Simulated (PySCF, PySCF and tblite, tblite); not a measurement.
# N‐methylpyrrolidin‐2‐one (C₅H₉NO): conformers and averaged spectra

Which conformers does N‐methylpyrrolidin‐2‐one (C₅H₉NO) (`CN1CCCC1=O`) populate, and what do their averaged NMR parameters look like?

Programs: PySCF 2.14.0 with density-fitted response routines of our own, and tblite 0.8.0. All values are computed, except where a source is named. Atoms count from 0 throughout.

### 1 The molecule as given

16 atoms, charge 0, multiplicity 1; geometry from: MMFF94s geometry.

Bonds of the start (Å): C0–H7 1.09, C0–H8 1.09, C0–H9 1.08, C0–N1 1.46, C2–C3 1.52, C2–H10 1.09, C2–H11 1.09, C3–C4 1.54, C3–H12 1.10, C3–H13 1.08, C4–C5 1.50, C4–H14 1.10, C4–H15 1.09, C5–O6 1.22, N1–C2 1.42, N1–C5 1.39.

### 2 GFN2-xTB relaxation, conformer 1

The job: settings as JSON, then the geometry in Å.

```
{"job": {"xc": "GFN2-xTB", "basis": "xTB", "kind": "relax"}, "charge": 0, "multiplicity": 1}
C      2.129700    -0.063400     0.331500
N      0.682600    -0.041500     0.158400
C      0.066900     0.342000    -1.061600
C     -1.376800    -0.105600    -0.891300
C     -1.604400    -0.016200     0.628700
C     -0.230200    -0.249500     1.188100
O      0.022600    -0.514700     2.350400
H      2.397400    -0.390300     1.341600
H      2.508000     0.948500     0.175100
H      2.551300    -0.739000    -0.403200
H      0.538300    -0.139900    -1.920000
H      0.125600     1.430700    -1.159400
H     -1.478400    -1.158500    -1.187300
H     -2.085300     0.478300    -1.465200
H     -1.942300     0.994700     0.913000
H     -2.312500    -0.766600     0.989800
```

The run is started by

```
> OMP_NUM_THREADS=1 python ens_run.py task.json out
```

This one command runs the whole study; its stages follow in the order run.

What it wrote:

```text
step      E/eV     max force
  0    -607.07054    2.445
  1    -607.14812    0.649
  2    -607.15764    0.638
  3    -607.16547    0.223
  4    -607.16988    0.185
  5    -607.17355    0.152
  6    -607.17543    0.125
  7    -607.17766    0.121
  8    -607.17888    0.079
  9    -607.17962    0.057
 10    -607.18009    0.047
 11    -607.18052    0.047
 12    -607.18097    0.061
 13    -607.18144    0.060
 14    -607.18192    0.059
 15    -607.18238    0.062
 16    -607.18275    0.041
 17    -607.18303    0.034
 18    -607.18303    0.034
 19    -607.18316    0.032
 20    -607.18343    0.074
 21    -607.18351    0.051
 22    -607.18361    0.042
 23    -607.18377    0.024
 24    -607.18382    0.024
 25    -607.18392    0.021
 26    -607.18397    0.024
 27    -607.18406    0.030
 28    -607.18416    0.030
 29    -607.18428    0.033
 30    -607.18442    0.035
 31    -607.18455    0.034
 32    -607.18467    0.032
 33    -607.18479    0.027
 34    -607.18493    0.038
 35    -607.18509    0.044
 36    -607.18523    0.029
 37    -607.18532    0.025
 38    -607.18538    0.020
 39    -607.18545    0.028
 40    -607.18553    0.029
 41    -607.18559    0.018
 42    -607.18563    0.017
 43    -607.18568    0.019
 44    -607.18574    0.029
 45    -607.18581    0.029
 46    -607.18587    0.018
 47    -607.18590    0.017
 48    -607.18592    0.014
 49    -607.18594    0.015
 50    -607.18597    0.016
 51    -607.18600    0.017
 52    -607.18603    0.012
 53    -607.18605    0.012
 54    -607.18606    0.007
 55    -607.18607    0.006
 56    -607.18607    0.005
 57    -607.18607    0.005
 58    -607.18608    0.005
 59    -607.18608    0.004
 60    -607.18608    0.004
```

Relaxing gained 0.116 eV and moved the atoms by 0.07 Å on average (rms).

### 3 DFT optimisation, start 1: PBE0-D3(BJ)/def2-SVP

The job: settings as JSON, then the geometry in Å.

```
{"job": {"kind": "geom", "xc": "PBE0", "basis": "def2-SVP", "d3": "d3bj", "grid": 1, "maxiter": 40}, "charge": 0, "multiplicity": 1}
C      2.103021    -0.041684     0.344077
N      0.677687    -0.038364     0.177691
C      0.064793     0.323163    -1.077274
C     -1.400786    -0.086412    -0.892506
C     -1.597720    -0.046910     0.622080
C     -0.196752    -0.238797     1.186782
O      0.099149    -0.509601     2.328773
H      2.313241    -0.332520     1.372098
H      2.520077     0.951773     0.155990
H      2.566819    -0.756258    -0.340290
H      0.548760    -0.204346    -1.904331
H      0.164508     1.403184    -1.254292
H     -1.550080    -1.101729    -1.260782
H     -2.080497     0.575702    -1.425007
H     -1.964995     0.924029     0.960388
H     -2.274824    -0.812286     0.995194
```

What it wrote:

```text
step      E/eV     max force
  0     -8853.16581   0.8134
  1     -8853.19577   0.1441
  2     -8853.19691   0.0239
```

Run time: 23 s. Hardware: 1 thread of Arm Neoverse V2, shared host; peak memory 0.56 GiB.

Relaxing gained 0.031 eV and moved the atoms by 0.03 Å on average (rms).

### 4 Shieldings, conformer 1: wB97X-D/pcSseg-1 in chloroform

The job: settings as JSON, then the geometry in Å.

```
{"job": {"xc": "wB97X-D", "basis": "pcSseg-1", "solvent": "chloroform", "kind": "nmr", "pop": true}, "charge": 0, "multiplicity": 1}
C      2.100561    -0.043398     0.349814
N      0.682550    -0.058323     0.154097
C      0.058227     0.326689    -1.087185
C     -1.404318    -0.087348    -0.890524
C     -1.593923    -0.043157     0.621513
C     -0.197746    -0.259924     1.182541
O      0.102091    -0.527225     2.325124
H      2.294039    -0.330712     1.392644
H      2.524232     0.960943     0.171066
H      2.607292    -0.756224    -0.322281
H      0.531381    -0.183401    -1.942644
H      0.160853     1.416787    -1.262486
H     -1.544926    -1.116391    -1.255294
H     -2.098926     0.557510    -1.444955
H     -1.939705     0.943965     0.973047
H     -2.289280    -0.790847     1.024113
```

What it wrote:

```text
coarse grid: 13160 points
cycle   1  E = -325.6187644569  dE =  1.339e+00  |g| = 8.417e-01  |ddm| = 3.460e+00
cycle   2  E = -325.4813593386  dE =  1.374e-01  |g| = 1.252e+00  |ddm| = 1.531e+00
cycle   3  E = -325.7551113869  dE = -2.738e-01  |g| = 7.354e-02  |ddm| = 9.276e-01
cycle   4  E = -325.7559625742  dE = -8.512e-04  |g| = 4.742e-02  |ddm| = 7.951e-02
cycle   5  E = -325.7564008223  dE = -4.382e-04  |g| = 7.463e-03  |ddm| = 3.220e-02
cycle   6  E = -325.7564148741  dE = -1.405e-05  |g| = 3.239e-03  |ddm| = 9.226e-03
cycle   7  E = -325.7564178808  dE = -3.007e-06  |g| = 7.270e-04  |ddm| = 4.098e-03
final grid: 126592 points
cycle   8  E = -325.8111288462  dE = -2.074e-04  |g| = 5.201e-03  |ddm| = 4.274e-02
cycle   9  E = -325.8111317626  dE = -2.916e-06  |g| = 4.940e-03  |ddm| = 9.980e-03
cycle  10  E = -325.8111364750  dE = -4.712e-06  |g| = 9.266e-04  |ddm| = 3.327e-03
cycle  11  E = -325.8111366182  dE = -1.432e-07  |g| = 6.033e-04  |ddm| = 1.189e-03
cycle  12  E = -325.8111366854  dE = -6.728e-08  |g| = 1.082e-04  |ddm| = 5.938e-04
cycle  13  E = -325.8111366881  dE = -2.667e-09  |g| = 3.861e-05  |ddm| = 1.230e-04
cycle  14  E = -325.8111366886  dE = -5.164e-10  |g| = 9.344e-06  |ddm| = 7.471e-05
converged SCF energy = -325.8111366886

GIAO shielding tensors (ppm)
atom      isotropic    diamagn.    paramagn.     s11        s22        s33       span
  0 C      155.995     243.521     -87.526    129.276    153.962    184.748     55.472
  1 N      132.418     334.715    -202.298     10.267    156.398    230.588    220.320
  2 C      135.392     245.351    -109.959    109.432    129.029    167.714     58.282
  3 C      163.989     248.364     -84.374    149.565    168.100    174.302     24.737
  4 C      152.042     252.808    -100.766    131.782    151.112    173.231     41.449
  5 C        5.196     247.905    -242.708    -72.130     17.673     70.046    142.175
  6 O      -21.006     402.135    -423.140   -289.586   -139.275    365.844    655.430
  7 H       27.539      29.443      -1.903     23.012     27.421     32.185      9.173
  8 H       29.147      28.532       0.615     24.129     26.910     36.402     12.273
  9 H       29.055      28.515       0.540     24.007     26.981     36.176     12.169
 10 H       28.226      30.274      -2.047     23.915     27.037     33.728      9.813
 11 H       28.177      30.474      -2.297     23.873     26.680     33.979     10.105
 12 H       29.522      30.146      -0.625     24.709     27.543     36.313     11.603
 13 H       29.574      29.059       0.516     25.512     26.837     36.374     10.862
 14 H       29.226      29.759      -0.533     25.458     27.441     34.779      9.322
 15 H       29.353      29.353       0.000     25.215     27.639     35.205      9.990
```

It took 23 s on 1 thread of Arm Neoverse V2, shared host; peak memory 0.99 GiB.

In short: HOMO -8.76 eV, LUMO 2.72 eV; dipole 4.91 D.

### 5 Single-point energy, conformer 1: PBE0/def2-TZVP in chloroform

The job, as its differences from that of step 4:

```diff
@@ -1,2 +1,2 @@
-{"job": {"xc": "wB97X-D", "basis": "pcSseg-1", "solvent": "chloroform", "kind": "nmr", "pop": true}, "charge": 0, "multiplicity": 1}
+{"job": {"xc": "PBE0", "basis": "def2-TZVP", "solvent": "chloroform", "kind": "sp"}, "charge": 0, "multiplicity": 1}
 C      2.100561    -0.043398     0.349814
```

What it wrote:

```text
coarse grid: 13160 points
cycle   1  E = -325.5858879224  dE =  1.051e+00  |g| = 8.134e-01  |ddm| = 2.934e+00
cycle   2  E = -325.2333531936  dE =  3.525e-01  |g| = 1.588e+00  |ddm| = 3.473e+00
cycle   3  E = -325.7062362438  dE = -4.729e-01  |g| = 1.708e-01  |ddm| = 2.813e+00
cycle   4  E = -325.7120235002  dE = -5.787e-03  |g| = 7.095e-02  |ddm| = 1.684e-01
cycle   5  E = -325.7130476581  dE = -1.024e-03  |g| = 1.913e-02  |ddm| = 5.257e-02
cycle   6  E = -325.7131203432  dE = -7.269e-05  |g| = 4.767e-03  |ddm| = 1.369e-02
cycle   7  E = -325.7131246718  dE = -4.329e-06  |g| = 1.042e-03  |ddm| = 4.309e-03
final grid: 126592 points
cycle   8  E = -325.6986581720  dE = -6.407e-05  |g| = 1.142e-02  |ddm| = 7.008e-02
cycle   9  E = -325.6986033113  dE =  5.486e-05  |g| = 2.038e-02  |ddm| = 2.272e-02
cycle  10  E = -325.6986838737  dE = -8.056e-05  |g| = 2.368e-03  |ddm| = 1.707e-02
cycle  11  E = -325.6986849726  dE = -1.099e-06  |g| = 3.043e-04  |ddm| = 2.179e-03
cycle  12  E = -325.6986849890  dE = -1.635e-08  |g| = 1.381e-04  |ddm| = 3.235e-04
cycle  13  E = -325.6986849928  dE = -3.883e-09  |g| = 3.922e-05  |ddm| = 1.481e-04
cycle  14  E = -325.6986849932  dE = -3.103e-10  |g| = 9.352e-06  |ddm| = 2.832e-05
converged SCF energy = -325.6986849932
```

Wall time 20 s (1 thread of Arm Neoverse V2, shared host); peak memory 1 GiB.

In short: HOMO -6.90 eV, LUMO 0.82 eV; dipole 4.90 D.

### 6 Couplings, conformer 1: B3LYP/pcSseg-1+pcJ-1

The job, as its differences from that of step 5:

```diff
@@ -1,2 +1,2 @@
-{"job": {"xc": "PBE0", "basis": "def2-TZVP", "solvent": "chloroform", "kind": "sp"}, "charge": 0, "multiplicity": 1}
+{"job": {"xc": "B3LYP", "basis": {"default": "pcSseg-1", "H": "pcJ-1"}, "nuclei": ["H", "F", "P", "Si", "B"], "kind": "j"}, "charge": 0, "multiplicity": 1}
 C      2.100561    -0.043398     0.349814
```

What it wrote:

```text
coarse grid: 13160 points
cycle   1  E = -325.7086780317  dE =  1.019e+00  |g| = 8.844e-01  |ddm| = 3.165e+00
cycle   2  E = -325.1073475278  dE =  6.013e-01  |g| = 1.938e+00  |ddm| = 2.772e+00
cycle   3  E = -325.8497675290  dE = -7.424e-01  |g| = 2.459e-01  |ddm| = 2.208e+00
cycle   4  E = -325.8620902943  dE = -1.232e-02  |g| = 1.003e-01  |ddm| = 2.817e-01
cycle   5  E = -325.8641552853  dE = -2.065e-03  |g| = 2.852e-02  |ddm| = 8.557e-02
cycle   6  E = -325.8643168169  dE = -1.615e-04  |g| = 7.691e-03  |ddm| = 2.413e-02
cycle   7  E = -325.8643285579  dE = -1.174e-05  |g| = 1.602e-03  |ddm| = 6.393e-03
cycle   8  E = -325.8643290699  dE = -5.120e-07  |g| = 5.507e-04  |ddm| = 1.652e-03
final grid: 126592 points
cycle   9  E = -325.9297356688  dE = -4.146e-05  |g| = 6.365e-03  |ddm| = 2.484e-02
cycle  10  E = -325.9297198328  dE =  1.584e-05  |g| = 1.072e-02  |ddm| = 1.335e-02
cycle  11  E = -325.9297442666  dE = -2.443e-05  |g| = 2.477e-03  |ddm| = 9.611e-03
cycle  12  E = -325.9297454226  dE = -1.156e-06  |g| = 1.636e-04  |ddm| = 1.900e-03
cycle  13  E = -325.9297454272  dE = -4.673e-09  |g| = 8.532e-05  |ddm| = 2.200e-04
cycle  14  E = -325.9297454288  dE = -1.549e-09  |g| = 2.084e-05  |ddm| = 7.392e-05
cycle  15  E = -325.9297454289  dE = -9.197e-11  |g| = 4.483e-06  |ddm| = 1.801e-05
converged SCF energy = -325.9297454289

Indirect spin-spin couplings (Hz)
  i      j    bonds     total        FC       PSO       DSO        SD
  7 H    8 H    2    -14.814   -14.640     2.086    -2.260         -
  7 H    9 H    2    -14.482   -14.301     2.127    -2.308         -
  7 H   10 H    4     -0.291    -0.034     1.393    -1.649         -
  7 H   11 H    4     -0.687    -0.435     1.317    -1.568         -
  7 H   12 H    5     -0.245    -0.063     0.936    -1.118         -
  7 H   13 H    5      0.265     0.484     1.253    -1.472         -
  8 H    9 H    2    -11.718   -11.581     2.203    -2.339         -
  8 H   10 H    4      0.486     0.593     0.275    -0.381         -
  8 H   13 H    5     -0.164    -0.005     0.857    -1.016         -
  8 H   14 H    5      1.715     1.852     0.545    -0.682         -
  9 H   14 H    5      0.630     0.855     1.231    -1.456         -
  9 H   15 H    5      1.505     1.707     0.992    -1.194         -
 10 H   11 H    2    -10.507   -10.467     1.781    -1.820         -
 10 H   12 H    3     10.341    10.304    -0.369     0.406         -
 10 H   13 H    3      0.276     0.501     1.033    -1.259         -
 10 H   14 H    4     -0.302    -0.019     1.636    -1.919         -
 10 H   15 H    4     -0.344    -0.096     1.424    -1.672         -
 11 H   12 H    3     11.491    11.857     2.082    -2.447         -
 11 H   13 H    3      7.607     7.579    -0.203     0.231         -
 11 H   14 H    4      0.634     0.669    -0.190     0.155         -
 12 H   13 H    2    -13.875   -13.827     2.058    -2.106         -
 12 H   14 H    3     13.897    14.253     2.151    -2.508         -
 12 H   15 H    3     10.541    10.536    -0.223     0.228         -
 13 H   14 H    3     10.274    10.285    -0.110     0.099         -
 13 H   15 H    3      0.419     0.657     1.143    -1.380         -
 14 H   15 H    2    -18.263   -18.306     1.966    -1.923         -
```

Run time: 27 s. Hardware: 1 thread of Arm Neoverse V2, shared host; peak memory 0.94 GiB.

This run: HOMO -6.66 eV, LUMO 0.65 eV; dipole 3.90 D.

### 7 The ensemble: properties at wB97X-D/pcSseg-1 in chloroform

The job: settings as JSON, then the geometry in Å.

```
{"job": {"study": "conf", "smiles": "CN1CCCC1=O", "search": {"seed": 8498, "n_embed": 90, "ff_keep": 14, "window": 3.0, "nmax": 8, "temps": [200, 250, 298.15, 350, 400], "t_ref": 298.15, "order": 0.0005, "geom": true}, "level": {"nmr": {"xc": "wB97X-D", "basis": "pcSseg-1", "solvent": "chloroform"}, "sp": {"xc": "PBE0", "basis": "def2-TZVP", "solvent": "chloroform"}, "j": {"xc": "B3LYP", "basis": {"default": "pcSseg-1", "H": "pcJ-1"}, "nuclei": ["H", "F", "P", "Si", "B"], "top": 4}}, "kind": "conf"}, "charge": 0, "multiplicity": 1}
C      2.100561    -0.043398     0.349814
N      0.682550    -0.058323     0.154097
C      0.058227     0.326689    -1.087185
C     -1.404318    -0.087348    -0.890524
C     -1.593923    -0.043157     0.621513
C     -0.197746    -0.259924     1.182541
O      0.102091    -0.527225     2.325124
H      2.294039    -0.330712     1.392644
H      2.524232     0.960943     0.171066
H      2.607292    -0.756224    -0.322281
H      0.531381    -0.183401    -1.942644
H      0.160853     1.416787    -1.262486
H     -1.544926    -1.116391    -1.255294
H     -2.098926     0.557510    -1.444955
H     -1.939705     0.943965     0.973047
H     -2.289280    -0.790847     1.024113
```

What it wrote:

```text
conformer  sym    E(xTB)   E(DFT)   G(298.15 K)  weight  dipole/D
    1     C1      0.000    0.000    0.000   1.0000    4.900

mean shielding (ppm) by class
class atoms           200 K      250 K   298.15 K      350 K      400 K
  0 C  0            155.995    155.995    155.995    155.995    155.995
  1 N  1            132.418    132.418    132.418    132.418    132.418
  2 C  2            135.392    135.392    135.392    135.392    135.392
  3 C  3            163.989    163.989    163.989    163.989    163.989
  4 C  4            152.042    152.042    152.042    152.042    152.042
  5 C  5              5.196      5.196      5.196      5.196      5.196
  6 O  6            -21.006    -21.006    -21.006    -21.006    -21.006
  7 H  7,8,9          28.58      28.58      28.58      28.58      28.58
  8 H  10,11         28.202     28.202     28.202     28.202     28.202
  9 H  12,13         29.548     29.548     29.548     29.548     29.548
 10 H  14,15         29.289     29.289     29.289     29.289     29.289
```

Run time: 71 s. Hardware: 1 thread of Arm Neoverse V2, shared host. This counts the runs that the step sums up.

The search (ETKDG and KDG, MMFF94s, GFN2-xTB) embedded 90 structures, kept 1 distinct ones after the force field and 1 after xTB; 1 was carried on (window 3.0 kcal/mol at the search's own energies). Energies: PBE0/def2-TZVP in chloroform with D3(BJ).

Conformer by conformer (298 K):

```csv
no.,group,mirror pair,ΔE xTB,ΔE DFT,ΔG,weight (%),μ (D),"A, B, C (GHz)"
1,C1,yes,0.00,0.00,0.00,100.0,4.90,"3.79, 3.02, 1.77"
```

Energies in kcal/mol. ΔG holds xTB vibrations and rotation, symmetry numbers and mirror pairs.

Shifts against references run at the same level (¹⁷O H2O 339.6, ¹⁵N NH3 266.2, ¹H TMS 31.36, ¹³C TMS 185.3 ppm of shielding), by class of atoms, at 298 K:

```csv
atoms,environment,average
C5,amide carbonyl carbon,180.1
C2,sp3 CH2 bonded to N,49.9
C4,sp3 CH2 α to a carbonyl,33.2
C0,methyl carbon bonded to N,29.3
C3,sp3 CH2 in a ring,21.3
"H10, H11",hydrogen on an sp3 CH2 bonded to N,3.16
"H7, H8, H9",hydrogen on a methyl carbon bonded to N,2.78
"H14, H15",hydrogen on an sp3 CH2 α to a carbonyl,2.07
"H12, H13",hydrogen on an sp3 CH2 in a ring,1.81
N1,amide-type nitrogen,133.8
O6,amide-type carbonyl oxygen,360.6
```

Couplings (Hz, B3LYP/pcSseg-1+pcJ-1; one pair named for each class, the eight largest averages at most for each number of bonds), from conformers that hold 100 % of the weight:

```csv
pair,bonds,average
H14–H15,2,-18.3
H12–H13,2,-13.9
H7–H8,2,-13.7
H10–H11,2,-10.5
H12–H15,3,10.4
H10–H12,3,9.0
H12–H14,3,7.2
H10–H13,3,5.9
```

Effective distances for nuclear Overhauser effects, ⟨r⁻⁶⟩^(−1/6) as a mean over all pairs of two classes, so longer than the nearest pair where a class holds remote atoms (Å): H10···H12 2.57; H12···H14 2.61; H7···H10 3.08; H10···H14 3.61.

### 8 Results

| quantity | value |
| --- | --- |
| conformers | 1; the first in weight is no. 1 (C1), 100 % at 298 K |
| root-mean-square dipole | 4.90 D |
| averaged ¹³C shifts (wB97X-D/pcSseg-1 in chloroform) | 180.1, 49.9, 33.2, 29.3, 21.3 ppm |
| averaged ¹H shifts (wB97X-D/pcSseg-1 in chloroform) | 3.16, 2.78, 2.07, 1.81 ppm |

The search found one conformer in the window, so the averages are its own values. Where an open-chain amide-type bond turns slowly on the NMR time scale, such averages don't hold.
